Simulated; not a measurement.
# Cs2Hf3B: one candidate structure, part 2 of 2

Aim: relax Cs2Hf3B from this start, ScCo3B2 type (P6/mmm, No. 191), and see where it ends.

DFT PBE, scalar-relativistic, plane waves, PAW. Earlier steps stand in the parts before.

**4. Full relaxation**

input.yaml

```yaml
crystal:
  lattice:
    - [5.9167698568, 0.0, 0.0]
    - [-2.9583849284, 5.1240730043, 0.0]
    - [0.0, 0.0, 7.2388994368]
  atoms:
    - { symbol: Cs, position: [0.3333333333, 0.6666666667, 0.0] }
    - { symbol: Cs, position: [0.6666666667, 0.3333333333, 0.0] }
    - { symbol: Hf, position: [0.5, 0.0, 0.5] }
    - { symbol: Hf, position: [0.5, 0.5, 0.5] }
    - { symbol: Hf, position: [0.0, 0.5, 0.5] }
    - { symbol: B, position: [0.0, 0.0, 0.0] }
basis:
  ecutwfc: 420
kpoints:
  mp_grid: { grid: [6, 6, 6] }
hamiltonian:
  xc: pbe
scf:
  occupations: { method: gaussian, width: 0.1 }
output:
  forces: true
  stress: true
  eigenvalues: true
relax:
  adjacent_minimum: "off"
  f_tol: 0.01
  max_steps: 80
  cell: { stress_tol: 0.05 }
```

Command:

```console
$ dft run input.yaml --threads 1 --pin off --max-ram 2560MiB --backend cpu --events-out ev --progress --plain --runs-dir out
```

What it wrote, shortened:

```text
Warning: RAYON_NUM_THREADS=1 ignored (pool sized by the plan → 1); use --threads N
[...]
Pseudopotentials: kind: paw
Pseudopotential: Cs, paw, valence charge 9, recommended cutoff 420 eV (normal), Cs.paw
Pseudopotential: Hf, paw, valence charge 26, recommended cutoff 420 eV (normal), Hf.paw
Pseudopotential: B, paw, valence charge 3, recommended cutoff 420 eV (normal), B.paw
Functional definition: PBE
[...]
Crystal: 6 atoms, lattice volume = 219.469 Å³
Basis set: ecut = 420 eV, 4237 PW (Γ), exchange–correlation on 80×80×100 points (8 copies of the dense FFT grid, shifted against one another)
Bands: 60, of which v1, the nominal top of the filled ones, is band 50 counted from 1 (49 counted from 0)
Symmetry: 24 space group operations
Space group: P6/mmm (ITA 191), of the structure as read, at distance tolerance 6.0e-5 Å
k-points: 28 of 216
[...]
        0.000000      -0.000000      -0.004337
  P = ⅓ Tr σ = -0.0323 GPa (-0.323 kbar)
--- Band table (eV; the first three rows and the last of 28) ---
[...]
--- Relaxed structure (2 steps of the walk, 2 accepted, 1 SCFs on fresh bases) ---
  F+E_penalty+E_count = -58649.43561649 eV   max|allowed force component| = 5.551e-17 eV/Å   (the final SCF, on the basis selected at the relaxed cell)
  cell:  # Å, volume = 220.9205 Å³
    - [5.937996742570075, 0.0, -3.30497769627865e-19]
    - [-2.9689983712850374, 5.142456026654931, 1.6524888481393222e-19]
    - [-4.043490242706267e-19, -3.8521595715085344e-34, 7.234781618620274]
  atoms:
    - { symbol: Cs, position: [0.3333333333333333, 0.6666666666666667, 3.217493608105612e-36] }
    - { symbol: Cs, position: [0.6666666666666667, 0.3333333333333333, -3.009265538105056e-36] }
    - { symbol: Hf, position: [0.5, 4.437226584284458e-36, 0.5] }
    - { symbol: Hf, position: [0.5, 0.5, 0.5] }
    - { symbol: Hf, position: [3.4047595662339247e-20, 0.5, 0.5] }
    - { symbol: B, position: [4.600191731429203e-36, 2.8711466133605325e-36, 1.8111358157653425e-71] }
```

It took 84 s on 1 thread of Arm Neoverse V1, shared host; peak memory 0.62 GiB.

Relaxation path:

| step | energy from step 1 (eV/cell) | largest force component (eV/Å) | pressure (GPa) | volume (Å³) |
| --- | --- | --- | --- | --- |
| 1 | 0.0000 | 0.0000 | 0.20 | 219.47 |
| 2 | -0.0011 | 0.0000 | -0.03 | 220.92 |
| 3 | -0.0013 | 0.0000 | -0.03 | 220.92 |

Step 1 is the start. Step 3 repeats the geometry before it on a plane-wave basis chosen anew for that cell, so its energy need not be comparable with the rows above.

|  | before | after | change |
| --- | --- | --- | --- |
| a (Å) | 5.917 | 5.938 | +0.4 % |
| b (Å) | 5.917 | 5.938 | +0.4 % |
| c (Å) | 7.239 | 7.235 | -0.1 % |
| volume (Å³/atom) | 36.58 | 36.82 | +0.7 % |
| shortest distance (Å) | 2.958 | 2.969 | +0.4 % |
| space group (0.01 Å) | P6/mmm | P6/mmm | same |

The run keeps the 24 symmetry operations of the start, so it could not have lowered the symmetry.

**5. Results**

This closing draws on all 2 parts. Changes of volume or cell count from the first structure of part 1.

Formation energies count from the elements, computed with the same settings in runs not shown here.

```
                          quantity                                                                       value
                              cell  a = 5.938 Å, b = 5.938 Å, c = 7.235 Å, α = 90.00°, β = 90.00°, γ = 120.00°
                       space group                                                            P6/mmm (No. 191)
                            volume                                                               36.82 Å³/atom
                   gap on the mesh                                                                none (metal)
formation energy from the elements                                                              +2.020 eV/atom
```

What this shows: The space group stayed P6/mmm, and from the first guess the volume went from 25.55 to 36.82 Å³/atom. The formation energy of +2.02 eV/atom is positive, so the elements lie lower than this structure; another structure of the compound can lie lower. Spin-orbit coupling is left out for Hf.
